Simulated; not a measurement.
# Zr2CdO: further runs on a relaxed guess

Aim: for this structure of Zr2CdO, compute bands, density of states and charges.

Program: an electronic-structure code. Level of theory: DFT PBE, scalar-relativistic, plane waves, PAW. These are calculated values, not measurements.

1 further run of the same task is left out (set aside as unsound or not needed).

### 1 The starting structure

Symmetry: P4/mmm, No. 123, tetragonal system. The conventional cell has a = 4.913 Å, b = 4.913 Å, c = 2.962 Å, α = 90.00°, β = 90.00°, γ = 90.00°. Zr (site symmetry mmm) has 4 Cd at 2.87 Å and 4 O at 2.87 Å and 2 Zr at 2.96 Å as nearest neighbours. Around Cd (site symmetry 4/mmm) lie 8 Zr at 2.87 Å and 2 Cd at 2.96 Å. O (site symmetry 4/mmm) is surrounded by 8 Zr at 2.87 Å.

Structure file:

```
CELL_PARAMETERS angstrom
4.91280 0.00000 0.00000
0.00000 4.91280 0.00000
0.00000 0.00000 2.96158
ATOMIC_POSITIONS crystal
Zr 0.00000 0.50000 0.50000
Zr 0.50000 0.00000 0.50000
Cd 0.50000 0.50000 0.00000
O 0.00000 0.00000 0.00000
```

The cell was relaxed beforehand at this level, from a database cell with other species swapped in; it needn't be the stable form of this composition. At a tolerance of 0.05 Å it has space group P4/mmm (No. 123); it has 17.87 Å³/atom, an uncorrected energy of -0.27 eV/atom over the elements.

### 2 Bands, states and charges

input.yaml

```yaml
crystal:
  lattice:
    - [4.9128040353, 0.0, 0.0]
    - [0.0, 4.9128040353, 0.0]
    - [0.0, 0.0, 2.961581987]
  atoms:
    - { symbol: Zr, position: [0.0, 0.5, 0.5] }
    - { symbol: Zr, position: [0.5, 0.0, 0.5] }
    - { symbol: Cd, position: [0.5, 0.5, 0.0] }
    - { symbol: O, position: [0.0, 0.0, 0.0] }
basis:
  ecutwfc: 420
kpoints:
  mp_grid: { grid: [10, 10, 16] }
  band_path:
    path:
      - [[0.0, 0.0, 0.0], [0.0, 0.5, 0.0], [0.5, 0.5, 0.0], [0.0, 0.0, 0.0], [0.0, 0.0, 0.5], [0.0, 0.5, 0.5], [0.5, 0.5, 0.5], [0.0, 0.0, 0.5]]
      - [[0.0, 0.5, 0.0], [0.0, 0.5, 0.5]]
      - [[0.5, 0.5, 0.0], [0.5, 0.5, 0.5]]
    npoints: 14
hamiltonian:
  xc: pbe
scf:
  occupations: { method: gaussian, width: 0.1 }
  n_extra_bands: 10
output:
  forces: true
  stress: true
  eigenvalues: true
  populations: true
  dos: { projected: true, de: 0.02, nscf_kmesh: { grid: [15, 15, 24] } }
  bader: true
  write_density: true
  write_potential: true
  elf: true
  volumetric_format: npy
```

Started as:

```bash
dft run input.yaml --threads 1 --pin off --max-ram 2048MiB --backend cpu --events-out ev --progress --plain --runs-dir out
```

The log of the run, shortened:

```text
Warning: RAYON_NUM_THREADS=1 ignored (pool sized by the plan → 1); use --threads N
scf.n_extra_bands = 10 over 25 filled bands (N_el = 50.0): the run solves 35 bands
[...]
Pseudopotentials: kind: paw
Pseudopotential: Zr, paw, valence charge 12, recommended cutoff 420 eV (normal), Zr.paw
Pseudopotential: Cd, paw, valence charge 20, recommended cutoff 420 eV (normal), Cd.paw
Pseudopotential: O, paw, valence charge 6, recommended cutoff 420 eV (normal), O.paw
Functional definition: PBE
[...]
Crystal: 4 atoms, lattice volume = 71.480 Å³
Basis set: ecut = 420 eV, 1373 PW (Γ), exchange–correlation on 72×72×40 points (8 copies of the dense FFT grid, shifted against one another)
Bands: 35, of which v1, the nominal top of the filled ones, is band 25 counted from 1 (24 counted from 0)
Symmetry: 16 space group operations
Space group: P4/mmm (ITA 123), of the structure as read, at distance tolerance 4.2e-5 Å
k-points: 189 of 1600
[...]
SCF iter   1: F=—  HF=-17188.206370 eV  |F-HF|=—  |Δ(HF+E_count)|=         —  Δρ=8.34e-3  dr2=1.01e-1  ethr=1.77e-3  ⟨swp⟩=5.1  Hψ=23461  notcnv=0  defer=62
[...]
SCF iter   7: F=-17188.187096 eV  HF=-17188.187096 eV  |F-HF|=1.46e-8  |Δ(HF+E_count)|=   3.24e-7  Δρ=1.13e-5  dr2=9.92e-8  ethr=2.00e-10  ⟨swp⟩=11.2  Hψ=40911  notcnv=0
[...]
NSCF: frozen V_eff on 129 k-points
NSCF: frozen V_eff on 468 k-points
SCF converged after 7 iterations
Free energy (F): -17188.187096 eV
[...]
E sigma→0 (E₀):  -17188.180002 eV
Entropy (-TS):   -0.014188 eV (-3.547 meV/atom)
Fermi energy:    14.461449 eV
[...]
--- Forces (eV/Å), atoms counted from 1 ---
  atom   1  Zr     0.00000000    -0.00000000     0.00000000
  atom   2  Zr     0.00000000    -0.00000000    -0.00000000
  atom   3  Cd     0.00000000    -0.00000000    -0.00000000
  atom   4  O      0.00000000     0.00000000     0.00000000
[...]
--- Stress (GPa, compression-positive) ---
       -0.016285       0.000000      -0.000000
        0.000000      -0.016285      -0.000000
       -0.000000      -0.000000      -0.009540
  P = ⅓ Tr σ = -0.0140 GPa (-0.140 kbar)
--- Band table (eV; the first three rows and the last of 189) ---
[...]
--- Löwdin populations: 4 sites ---
  site symbol       q [e]
     0     Zr     11.9181
     1     Zr     11.9181
     2     Cd     18.9163
     3      O      6.7591
  spilling = 0.009770 (of n_electrons = 50.000000)
--- Bader charges: 4 sites ---
  site symbol  charge [e]  shift [e]
     0     Zr      1.1765     0.0000
     1     Zr      1.1765     0.0000
     2     Cd     -1.0894     0.0000
     3      O     -1.2636     0.0000
  estimated error of the sums over rays = 7.6e-4 e
```

It took 97 s on 1 thread of Arm Neoverse V1, shared host; peak memory 0.88 GiB.

Per atom:

```csv
atom,Löwdin electrons,Bader charge (e),Bader volume (Å³)
Zr1,11.92,+1.18,17.0
Zr2,11.92,+1.18,17.0
Cd3,18.92,-1.09,21.8
O4,6.76,-1.26,15.6
```

The Löwdin counts miss 0.49 of the 50 electrons, which the atomic orbitals do not span, so they are no charges.

bands.tsv at the labelled points (eV, zero at the Fermi level; the bands nearest the Fermi level):

| point | band 22 | band 23 | band 24 | band 25 | band 26 | band 27 | band 28 | band 29 |
| --- | --- | --- | --- | --- | --- | --- | --- | --- |
| Γ | -1.66 | -1.40 | -1.28 | -1.01 | 0.35 | 1.45 | 1.45 | 2.77 |
| X | -2.96 | -1.79 | -1.26 | -0.98 | -0.74 | 1.14 | 1.33 | 2.74 |
| M | -1.93 | -1.83 | -1.83 | -1.28 | -1.28 | 2.08 | 2.33 | 2.33 |
| Γ | -1.66 | -1.40 | -1.28 | -1.01 | 0.35 | 1.45 | 1.45 | 2.77 |
| Z | -3.40 | -1.29 | -1.29 | -1.29 | -0.44 | 2.14 | 2.14 | 2.83 |
| R | -2.39 | -1.91 | -1.83 | -0.40 | 0.92 | 1.23 | 1.92 | 2.16 |
| A | -3.12 | -0.47 | -0.31 | -0.01 | -0.01 | 0.91 | 1.34 | 2.12 |
| Z | -3.40 | -1.29 | -1.29 | -1.29 | -0.44 | 2.14 | 2.14 | 2.83 |
| X | -2.96 | -1.79 | -1.26 | -0.98 | -0.74 | 1.14 | 1.33 | 2.74 |
| R | -2.39 | -1.91 | -1.83 | -0.40 | 0.92 | 1.23 | 1.92 | 2.16 |
| M | -1.93 | -1.83 | -1.83 | -1.28 | -1.28 | 2.08 | 2.33 | 2.33 |
| A | -3.12 | -0.47 | -0.31 | -0.01 | -0.01 | 0.91 | 1.34 | 2.12 |

States per cell in windows of 1 eV, from dos.tsv and pdos.tsv (zero at the Fermi level):

```
from  to  total  Zr 5s  Zr 4d  Cd 5s  O 2p
  -8  -7   0.00   0.00   0.00   0.00  0.00
  -7  -6   0.57   0.18   0.07   0.23  0.03
  -6  -5   0.71   0.18   0.12   0.28  0.08
  -5  -4   1.85   0.21   0.47   0.21  0.88
  -4  -3   3.67   0.15   0.80   0.11  2.47
  -3  -2   1.17   0.10   0.29   0.03  0.70
  -2  -1   3.06   0.30   1.95   0.07  0.50
  -1   0   2.95   0.20   2.26   0.06  0.18
   0   1   2.68   0.09   2.20   0.05  0.09
   1   2   3.54   0.16   2.84   0.05  0.21
   2   3   4.96   0.15   4.05   0.09  0.39
   3   4   3.93   0.31   2.92   0.09  0.29
```

The solved bands begin to run out at 5.0 eV, so nothing above is shown.

A further 36 or so states lie below the table's range.

Density in a lattice plane of the grid's cell (edges 4.91 and 2.96 Å, at 0.000 of the third edge), which holds Zr and O.

Values in e/Å³, 8 rows by 12 columns:
```
4.80 2.35 0.49 0.15 0.16 0.33 0.47 0.33 0.16 0.15 0.49 2.35
1.04 0.62 0.23 0.13 0.33 1.27 2.06 1.27 0.33 0.13 0.23 0.62
0.21 0.16 0.11 0.15 0.93 3.24 3.92 3.24 0.93 0.15 0.11 0.16
0.09 0.08 0.08 0.17 1.38 3.89 3.12 3.89 1.38 0.17 0.08 0.08
0.21 0.16 0.11 0.15 0.93 3.24 3.92 3.24 0.93 0.15 0.11 0.16
1.04 0.62 0.23 0.13 0.33 1.27 2.06 1.27 0.33 0.13 0.23 0.62
4.80 2.35 0.49 0.15 0.16 0.33 0.47 0.33 0.16 0.15 0.49 2.35
7.57 4.13 0.68 0.17 0.14 0.22 0.27 0.22 0.14 0.17 0.68 4.13
```
Columns run along the first of these edges and rows up along the second, over one cell in 12 and 8 even steps from the bottom left corner. Atoms in the plane (fractional): Zr at (0.50, 0.50), O at (0.00, 0.00).

ELF in the same plane.

Ten even steps from ' ' (0.04) to '@' (0.82):
```
**##@@@@%%++::......::------::......::++%%@@@@##
@@@@@@@@##==..    ..--++++++--..    ..==##@@@@@@
@@@@%%##++::    ..==##%%@@%%##==..    ::++##%%@@
****++==::    ..==%%@@@@@@@@@@%%==..    ::==++**
........      --##@@%%++==++%%@@##--      ......
              --%%@@##--  --##@@%%--            
........      --##@@%%++==++%%@@##--      ......
****++==::    ..==%%@@@@@@@@@@%%==..    ::==++**
@@@@%%##++::    ..==##%%@@%%##==..    ::++##%%@@
@@@@@@@@##==..    ..--++++++--..    ..==##@@@@@@
**##@@@@%%++::......::------::......::++%%@@@@##
--++%%@@%%++::....::----==----::....::++%%@@%%++
```
Columns run along the first of these edges and rows up along the second, over one cell in 24 and 12 even steps from the bottom left corner. Atoms in the plane (fractional): Zr at (0.50, 0.50), O at (0.00, 0.00).

Both are smooth fields of the valence electrons: close to the nuclei they are not physical.

The highest ELF values outside the cores: 0.84 in the shell around O, 0.6 Å from O.

### 3 Changing settings: mp_grid.grid [3, 3, 5], mixing.algorithm msr1, mixing.beta 0.9

input.yaml

```yaml
crystal:
  lattice:
    - [4.9128040353, 0.0, 0.0]
    - [0.0, 4.9128040353, 0.0]
    - [0.0, 0.0, 2.961581987]
  atoms:
    - { symbol: Zr, position: [0.0, 0.5, 0.5] }
    - { symbol: Zr, position: [0.5, 0.0, 0.5] }
    - { symbol: Cd, position: [0.5, 0.5, 0.0] }
    - { symbol: O, position: [0.0, 0.0, 0.0] }
basis:
  ecutwfc: 420
kpoints:
  mp_grid: { grid: [3, 3, 5] }
hamiltonian:
  xc: pbe
scf:
  occupations: { method: gaussian, width: 0.1 }
  mixing: { algorithm: msr1, beta: 0.9 }
output:
  forces: true
  eigenvalues: true
  stress: true
```

Started as:

```bash
dft run input.yaml --threads 1 --pin off --max-ram 2048MiB --backend cpu --events-out ev --progress --plain --runs-dir out
```

The log of the run, shortened:

```text
Warning: RAYON_NUM_THREADS=1 ignored (pool sized by the plan → 1); use --threads N
[...]
[... 5 set-up lines as earlier in the session ...]
[...]
Crystal: 4 atoms, lattice volume = 71.480 Å³
Basis set: ecut = 420 eV, 1373 PW (Γ), exchange–correlation on 72×72×40 points (8 copies of the dense FFT grid, shifted against one another)
Bands: 30, of which v1, the nominal top of the filled ones, is band 25 counted from 1 (24 counted from 0)
[... 2 set-up lines as earlier in the session ...]
k-points: 9 of 45
[...]
SCF iter   1: F=—  HF=-17188.048349 eV  |F-HF|=—  |Δ(HF+E_count)|=         —  Δρ=1.01e-2  dr2=1.03e-1  ethr=1.77e-3  ⟨swp⟩=5.0  Hψ=899  notcnv=0
[...]
SCF iter   8: F=-17188.030166 eV  HF=-17188.030166 eV  |F-HF|=1.82e-11  |Δ(HF+E_count)|=   1.57e-7  Δρ=9.13e-6  dr2=5.94e-8  ethr=2.00e-10  ⟨swp⟩=3.0  Hψ=1084  notcnv=0
[...]
SCF converged after 8 iterations
Free energy (F): -17188.030166 eV
[...]
E sigma→0 (E₀):  -17188.011127 eV
Entropy (-TS):   -0.038078 eV (-9.520 meV/atom)
Fermi energy:    14.500228 eV
[...]
--- Forces (eV/Å), atoms counted from 1 ---
  atom   1  Zr     0.00000000     0.00000000     0.00000000
  atom   2  Zr    -0.00000000    -0.00000000    -0.00000000
  atom   3  Cd    -0.00000000    -0.00000000    -0.00000000
  atom   4  O      0.00000000     0.00000000     0.00000000
[...]
--- Stress (GPa, compression-positive) ---
       -0.847501       0.000000      -0.000000
        0.000000      -0.847501      -0.000000
       -0.000000      -0.000000       5.690490
  P = ⅓ Tr σ = 1.3318 GPa (13.318 kbar)
--- Band table (eV; the first three rows and the last of 9) ---
[...]
```

Run time: 1.6 s. Hardware: 1 thread of Arm Neoverse V1, shared host; peak memory 0.31 GiB.

```csv
run,ending,energy change,pressure (GPa),gap (eV),force (eV/Å),cycles,time
step 2,converged,0,0.0,0.00,0.00,7,97 s
variant,converged,+39.2 meV/atom,1.3,0.00,0.00,8,1.6 s
```

Changing the k-point mesh and mixing moves the energy by +39.2 meV/atom, and the pressure goes from 0.0 to 1.3 GPa. The energy is not variational in the mesh, so the sign tells nothing. Of the settings changed, the mesh is the one that moves energies this far. The variant is not converged in its settings.

### 4 Results

| quantity | value |
| --- | --- |
| gap | none (metal) |
| states at the Fermi level | 2.58 per eV per cell |
| Bader charges | Zr +1.18, Cd -1.09, O -1.26 e |

What this shows: There is no gap at this level. Of the projected weight within 0.25 eV of the Fermi level, the largest part is Zr 4d (85 %). Bader charges reach 1.3 e, so charge transfer in this metal is strong.
